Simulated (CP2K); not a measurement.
**C2H4Br2 (1,2-dibromoethane): levels of theory compared**

Wanted: a comparison of 3 runs (Pade/SZV-MOLOPT-SR-GTH, PBE0/TZV2P-MOLOPT-PBE0-GTH, revPBE-D3(BJ)/TZV2P-MOLOPT-PBE-GTH) of C2H4Br2 (1,2-dibromoethane). 

The calculation is run with CP2K 2026.2.

1 further run of the same task is left out (set aside as unsound or not needed).

### 1 The system as given

The species is C2H4Br2 (8 atoms), meant as a singlet with charge 0. As SMILES, `BrCCBr`. The coordinates come from a PBE0-D4/def2-TZVP relaxation. This is a higher conformer, about 8 kJ/mol above the lowest found by a separate search.

Bond lengths: Br1–C2 1.938 Å, C2–C3 1.501 Å, C3–Br4 1.938 Å, C2–H5 1.091 Å, C2–H6 1.088 Å, C3–H7 1.088 Å, C3–H8 1.090 Å. Some angles: Br1–C2–C3 113.0°, C2–C3–Br4 113.0°, Br1–C2–H5 105.8°, Br1–C2–H6 106.6°, C3–C2–H5 109.6°, C3–C2–H6 112.0°, C2–C3–H7 112.0°, C2–C3–H8 109.6°, Br4–C3–H7 106.6°, Br4–C3–H8 105.8°.

### 2 A single-point energy at Pade/SZV-MOLOPT-SR-GTH (core potential) (run 1)

job.inp reads:

```
&GLOBAL
  PROJECT_NAME job
  RUN_TYPE ENERGY
  PRINT_LEVEL MEDIUM
&END GLOBAL

&FORCE_EVAL
  METHOD QUICKSTEP
  &DFT
    BASIS_SET_FILE_NAME BASIS_MOLOPT
    POTENTIAL_FILE_NAME GTH_POTENTIALS
    CHARGE 0
    MULTIPLICITY 1
    ! Quickstep
    &QS
      METHOD GPW
      EPS_DEFAULT 1.0E-10
    &END QS
    ! plane-wave cutoff in Ry
    &MGRID
      CUTOFF 400
      REL_CUTOFF 50
      NGRIDS 4
    &END MGRID
    &POISSON
      PERIODIC NONE
      POISSON_SOLVER MULTIPOLE
    &END POISSON
    ! self-consistent field
    &SCF
      SCF_GUESS ATOMIC
      EPS_SCF 1.0E-06
      MAX_SCF 150
      ADDED_MOS 3
      &DIAGONALIZATION
        ALGORITHM STANDARD
      &END DIAGONALIZATION
      &MIXING
        METHOD DIRECT_P_MIXING
        ALPHA 0.4
      &END MIXING
    &END SCF
    &XC
      &XC_FUNCTIONAL PADE
      &END XC_FUNCTIONAL
    &END XC
    &PRINT
      &MOMENTS
        PERIODIC F
        REFERENCE COM
        MAX_MOMENT 1
      &END MOMENTS
      &MO ON
        ENERGIES T
        OCCUPATION_NUMBERS T
        NDIGITS 6
        &EACH
          QS_SCF 0
        &END EACH
        ADD_LAST NUMERIC
      &END MO
      &HIRSHFELD OFF
      &END HIRSHFELD
    &END PRINT
  &END DFT
  &SUBSYS
    &CELL
      ABC [angstrom] 10.7 10.7 9.5
      PERIODIC NONE
    &END CELL
    &COORD
      SCALED T
      Br   0.32618692   0.54379439   0.42754211
      C    0.48342056   0.58115888   0.51966842
      C    0.58557009   0.49131776   0.48116316
      Br   0.55836449   0.32492523   0.55571053
      H    0.50887850   0.67507477   0.48553158
      H    0.46477570   0.58149533   0.63222632
      H    0.59540187   0.48124299   0.36777368
      H    0.67381308   0.52301869   0.52613158
    &END COORD
    &KIND Br
      BASIS_SET SZV-MOLOPT-SR-GTH-q7
      POTENTIAL GTH-PADE-q7
    &END KIND
    &KIND C
      BASIS_SET SZV-MOLOPT-SR-GTH-q4
      POTENTIAL GTH-PADE-q4
    &END KIND
    &KIND H
      BASIS_SET SZV-MOLOPT-SR-GTH-q1
      POTENTIAL GTH-PADE-q1
    &END KIND
  &END SUBSYS
&END FORCE_EVAL
```

Started as:

```bash
OMP_NUM_THREADS=1 cp2k.psmp -i job.inp > job.out 2>&1
```

Log:

```text
CP2K| version string:                                       CP2K version 2026.2
[...]
 GLOBAL| Method name                                                        CP2K
[...]
 GLOBAL| Run type                                                         ENERGY
[...]
 DFT| Spin restricted Kohn-Sham (RKS) calculation                            RKS
 DFT| Multiplicity                                                             1
[...]
 DFT| Charge                                                                   0
[...]
 FUNCTIONAL| PADE:
 QS| Method:                                                                 GPW
[...]
 QS| Density cutoff [a.u.]:                                                200.0
[...]
 QS| Relative density cutoff [a.u.]:                                        25.0
[...]
                             - Atoms:                                          8
[...]
                             - Spherical basis functions:                     20
[...]
 Number of electrons:                                                         26
[...]
     1 P_Mix/Diag. 0.40E+00    0.4     1.31678824       -39.7844849648 -3.98E+01
[...]
    11 DIIS/Diag.  0.71E-06    0.6     0.00000062       -40.5583273339 -2.92E-10
  *** SCF run converged in    11 steps ***
[...]
  Overlap energy of the core charge distribution:               0.00000247653378
  Self energy of the core charge distribution:                -86.81047201786988
  Core Hamiltonian energy:                                     23.03125686623545
  Hartree energy:                                              33.24201591694473
  Exchange-correlation energy:                                -10.02113057575654
  Total energy:                                               -40.55832733391247
[...]
  Dipole moment [Debye]
    X=  0.2261447E+01 Y=  0.2498233E+01 Z=  0.1916364E+00  Total=      3.3752088
 ENERGY| Total FORCE_EVAL ( QS ) energy [hartree]            -40.558327333912466
[...]
```

Wall time 7.5 s (1 thread of Arm Neoverse V1, shared host); peak memory 0.8 GiB.

### 3 The energy at PBE0/TZV2P-MOLOPT-PBE0-GTH (core potential) (run 2)

mol.inp reads:

```
&GLOBAL
  PROJECT mol
  RUN_TYPE ENERGY
  PRINT_LEVEL MEDIUM
&END GLOBAL

&FORCE_EVAL
  METHOD QS
  &DFT
    BASIS_SET_FILE_NAME BASIS_MOLOPT_UZH
    BASIS_SET_FILE_NAME BASIS_ADMM_UZH
    POTENTIAL_FILE_NAME POTENTIAL_UZH
    &QS
      METHOD GPW
      EPS_DEFAULT 1.0E-10
    &END QS
    &MGRID
      CUTOFF 400
      REL_CUTOFF 50
      NGRIDS 4
    &END MGRID
    &POISSON
      PERIODIC NONE
      POISSON_SOLVER MULTIPOLE
    &END POISSON
    &SCF
      SCF_GUESS ATOMIC
      EPS_SCF 1.0E-06
      MAX_SCF 50
      &OT
        MINIMIZER DIIS
        PRECONDITIONER FULL_ALL
      &END OT
      &OUTER_SCF
        EPS_SCF 1.0E-06
        MAX_SCF 5
      &END OUTER_SCF
    &END SCF
    &XC
      &XC_FUNCTIONAL
        &PBE
          SCALE_X 0.75
          SCALE_C 1.0
        &END PBE
      &END XC_FUNCTIONAL
      &HF
        FRACTION 0.25
        &SCREENING
          EPS_SCHWARZ 1.0E-09
        &END SCREENING
        &MEMORY
          MAX_MEMORY 1050
        &END MEMORY
      &END HF
    &END XC
    &AUXILIARY_DENSITY_MATRIX_METHOD
      ADMM_TYPE ADMMS
      EXCH_CORRECTION_FUNC PBEX
    &END AUXILIARY_DENSITY_MATRIX_METHOD
    &PRINT
      &MOMENTS
        PERIODIC F
        REFERENCE COM
        MAX_MOMENT 1
      &END MOMENTS
      &MO_CUBES
        NLUMO 1
        NHOMO -1
        WRITE_CUBE F
      &END MO_CUBES
      &HIRSHFELD OFF
      &END HIRSHFELD
    &END PRINT
  &END DFT
  &SUBSYS
    &CELL
      ABC 10.7 10.7 9.5
      PERIODIC NONE
    &END CELL
    &COORD
      Br    -2.136900     0.202700    -0.670800
      C     -0.454500     0.602500     0.204400
      C      0.638500    -0.358800    -0.161400
      Br     0.347400    -2.139200     0.546800
      H     -0.182100     1.607400    -0.119900
      H     -0.654000     0.606100     1.273700
      H      0.743700    -0.466600    -1.238600
      H      1.582700    -0.019600     0.265800
    &END COORD
    &TOPOLOGY
      &CENTER_COORDINATES
      &END CENTER_COORDINATES
    &END TOPOLOGY
    &KIND Br
      BASIS_SET ORB TZV2P-MOLOPT-PBE0-GTH-q7
      BASIS_SET AUX_FIT admm-tzp-q7
      POTENTIAL GTH-PBE0-q7
    &END KIND
    &KIND C
      BASIS_SET ORB TZV2P-MOLOPT-PBE0-GTH-q4
      BASIS_SET AUX_FIT admm-tzp-q4
      POTENTIAL GTH-PBE0-q4
    &END KIND
    &KIND H
      BASIS_SET ORB TZV2P-MOLOPT-PBE0-GTH-q1
      BASIS_SET AUX_FIT admm-tzp-q1
      POTENTIAL GTH-PBE0-q1
    &END KIND
  &END SUBSYS
&END FORCE_EVAL
```

Started as:

```bash
OMP_NUM_THREADS=1 cp2k.psmp -i mol.inp > mol.out 2>&1
```

Log:

```text
CP2K| version string:                                       CP2K version 2026.2
[...]
 GLOBAL| Method name                                                        CP2K
[...]
 GLOBAL| Run type                                                         ENERGY
[...]
 DFT| Spin restricted Kohn-Sham (RKS) calculation                            RKS
 DFT| Multiplicity                                                             1
[...]
 DFT| Charge                                                                   0
[...]
 FUNCTIONAL| PBE:
 QS| Method:                                                                 GPW
[...]
 QS| Density cutoff [a.u.]:                                                200.0
[...]
 QS| Relative density cutoff [a.u.]:                                        25.0
[...]
                             - Atoms:                                          8
[...]
                             - Spherical basis functions:                    172
[...]
 Number of electrons:                                                         26
[...]
     1 OT DIIS     0.15E+00    4.6     0.10833352       -38.4985370708 -3.85E+01
[...]
    32 OT DIIS     0.15E+00    3.2     0.00000085       -40.7038970702 -1.64E-10
  *** SCF run converged in    32 steps ***
[...]
  Overlap energy of the core charge distribution:               0.00000148304833
  Self energy of the core charge distribution:                -88.69301911224879
  Core Hamiltonian energy:                                     22.81308844340012
  Hartree energy:                                              35.32388132707720
  Exchange-correlation energy:                                 -7.83200722311660
  Hartree-Fock Exchange energy:                                -2.31584198832712
  Total energy:                                               -40.70389707016685
[...]
  Dipole moment [Debye]
    X=  0.1741619E+01 Y=  0.1922328E+01 Z=  0.1487471E+00  Total=      2.5982122
[...]
 WARNING : did not converge in ot_eigensolver
 number of iterations          299  exceeded maximum
 current gradient / target gradient   1.6542756193834080E-003  /    1.0000000000000001E-005
[...]
 HOMO - LUMO gap [eV] :    7.561111
 ENERGY| Total FORCE_EVAL ( QS ) energy [hartree]            -40.703897070166853
[...]
```

Run time: 1.9 min. Hardware: 1 thread of Arm Neoverse V1, shared host; peak memory 1.1 GiB.

### 4 The energy at revPBE-D3(BJ)/TZV2P-MOLOPT-PBE-GTH (core potential) (run 3)

gas.inp reads:

```
&GLOBAL
  PROJECT_NAME gas
  RUN_TYPE ENERGY
  PRINT_LEVEL MEDIUM
&END GLOBAL

&FORCE_EVAL
  METHOD Quickstep
  &DFT
    BASIS_SET_FILE_NAME BASIS_MOLOPT_UZH
    POTENTIAL_FILE_NAME POTENTIAL_UZH
    ! Quickstep
    &QS
      METHOD GPW
      EPS_DEFAULT 1.0E-10
    &END QS
    &MGRID
      CUTOFF 400
      REL_CUTOFF 50
      NGRIDS 4
    &END MGRID
    &POISSON
      PERIODIC NONE
      POISSON_SOLVER MULTIPOLE
    &END POISSON
    ! SCF settings
    &SCF
      SCF_GUESS ATOMIC
      EPS_SCF 1.0E-06
      MAX_SCF 40
      &OT
        MINIMIZER DIIS
        PRECONDITIONER FULL_ALL
      &END OT
      &OUTER_SCF
        EPS_SCF 1.0E-06
        MAX_SCF 5
      &END OUTER_SCF
    &END SCF
    ! functional
    &XC
      &XC_FUNCTIONAL
        &PBE
          PARAMETRIZATION REVPBE
        &END PBE
      &END XC_FUNCTIONAL
      &VDW_POTENTIAL
        POTENTIAL_TYPE PAIR_POTENTIAL
        &PAIR_POTENTIAL
          TYPE DFTD3(BJ)
          PARAMETER_FILE_NAME dftd3.dat
          REFERENCE_FUNCTIONAL revPBE
          R_CUTOFF 15
        &END PAIR_POTENTIAL
      &END VDW_POTENTIAL
    &END XC
    &PRINT
      &MOMENTS
        PERIODIC F
        REFERENCE COM
        MAX_MOMENT 1
      &END MOMENTS
      &MO_CUBES
        NLUMO 5
        NHOMO -1
        WRITE_CUBE F
      &END MO_CUBES
      &HIRSHFELD OFF
      &END HIRSHFELD
    &END PRINT
  &END DFT
  &SUBSYS
    ! vacuum box
    &CELL
      ABC 10.7 10.7 9.5
      PERIODIC NONE
    &END CELL
    &COORD
      UNIT bohr
      Br    -4.0381558     0.3830475    -1.2676283
      C     -0.8588805     1.1385600     0.3862600
      C      1.2065901    -0.6780337    -0.3050018
      Br     0.6564909    -4.0425021     1.0333022
      H     -0.3441191     3.0375458    -0.2265782
      H     -1.2358809     1.1453630     2.4069442
      H      1.4053893    -0.8817462    -2.3406148
      H      2.9908695    -0.0370386     0.5022892
    &END COORD
    &TOPOLOGY
      &CENTER_COORDINATES
      &END CENTER_COORDINATES
    &END TOPOLOGY
    &KIND Br
      BASIS_SET TZV2P-MOLOPT-PBE-GTH-q7
      POTENTIAL GTH-PBE-q7
    &END KIND
    &KIND C
      BASIS_SET TZV2P-MOLOPT-PBE-GTH-q4
      POTENTIAL GTH-PBE-q4
    &END KIND
    &KIND H
      BASIS_SET TZV2P-MOLOPT-PBE-GTH-q1
      POTENTIAL GTH-PBE-q1
    &END KIND
  &END SUBSYS
&END FORCE_EVAL
```

Started as:

```bash
OMP_NUM_THREADS=1 cp2k.psmp -i gas.inp > gas.out 2>&1
```

Log:

```text
CP2K| version string:                                       CP2K version 2026.2
[...]
 GLOBAL| Method name                                                        CP2K
[...]
 GLOBAL| Run type                                                         ENERGY
[...]
 DFT| Spin restricted Kohn-Sham (RKS) calculation                            RKS
 DFT| Multiplicity                                                             1
[...]
 DFT| Charge                                                                   0
[...]
 FUNCTIONAL| PBE:
[...]
 QS| Method:                                                                 GPW
[...]
 QS| Density cutoff [a.u.]:                                                200.0
[...]
 QS| Relative density cutoff [a.u.]:                                        25.0
[...]
                             - Atoms:                                          8
[...]
                             - Spherical basis functions:                    172
[...]
 Number of electrons:                                                         26
[...]
     1 OT DIIS     0.15E+00    1.7     0.11359192       -38.2193416312 -3.82E+01
[...]
     2 OT DIIS     0.15E+00    1.8     0.00000075       -40.6678342169 -5.88E-10
  *** SCF run converged in     2 steps ***
[...]
  Overlap energy of the core charge distribution:               0.00000135720648
  Self energy of the core charge distribution:                -87.53062327527940
  Core Hamiltonian energy:                                     22.75651603622120
  Hartree energy:                                              34.32475968973902
  Exchange-correlation energy:                                -10.19970035317914
  Dispersion energy:                                           -0.01878767165116
  Total energy:                                               -40.66783421694299
[...]
  Dipole moment [Debye]
    X=  0.1692740E+01 Y=  0.1867652E+01 Z=  0.1451787E+00  Total=      2.5247911
[...]
 WARNING : did not converge in ot_eigensolver
 number of iterations          299  exceeded maximum
 current gradient / target gradient   4.7294935622271047E-004  /    1.0000000000000001E-005
[...]
 HOMO - LUMO gap [eV] :    5.175172
 ENERGY| Total FORCE_EVAL ( QS ) energy [hartree]            -40.667834216942992
[...]
```

Run time: 76 s. Hardware: 1 thread of Arm Neoverse V1, shared host; peak memory 0.89 GiB.

### 5 Overview of the runs

```tsv
run	level	core potential	iteration cap	energy (Eh)	dipole moment (D)	HOMO energy (eV)	LUMO energy (eV)	wall time
1	Pade/SZV-MOLOPT-SR-GTH (core potential)	GTH-PADE	150	-40.558327	3.38	-5.94	0.17	7.5 s
2	PBE0/TZV2P-MOLOPT-PBE0-GTH (core potential)	GTH-PBE0	50	-40.703897	2.60	-7.82	-0.26	1.9 min
3	revPBE-D3(BJ)/TZV2P-MOLOPT-PBE-GTH (core potential)	GTH-PBE	40	-40.667834	2.52	-6.49	-1.32	76 s
```

### 6 Results

| quantity | value |
| --- | --- |
| run 3: total energy | -40.66783 Eh |
| run 3: dipole moment | 2.52 D |
| run 3: HOMO energy | -6.49 eV |
| run 3: LUMO energy | -1.32 eV |
| run 3: HOMO–LUMO gap | 5.18 eV |
| run 3: dispersion energy | -49.33 kJ/mol |

The dipole moment (its size) runs from 2.52 D (revPBE-D3(BJ)/TZV2P-MOLOPT-PBE-GTH) to 3.38 D (Pade/SZV-MOLOPT-SR-GTH). The two ends differ in method and basis. The HOMO–LUMO gap runs from 5.18 eV (revPBE-D3(BJ)/TZV2P-MOLOPT-PBE-GTH) to 7.56 eV (PBE0/TZV2P-MOLOPT-PBE0-GTH). Totals of different functionals can't be ranked against each other. In run 1 the basis is minimal, so the values are rough. All runs together took 3.3 min, the longest 1.9 min.
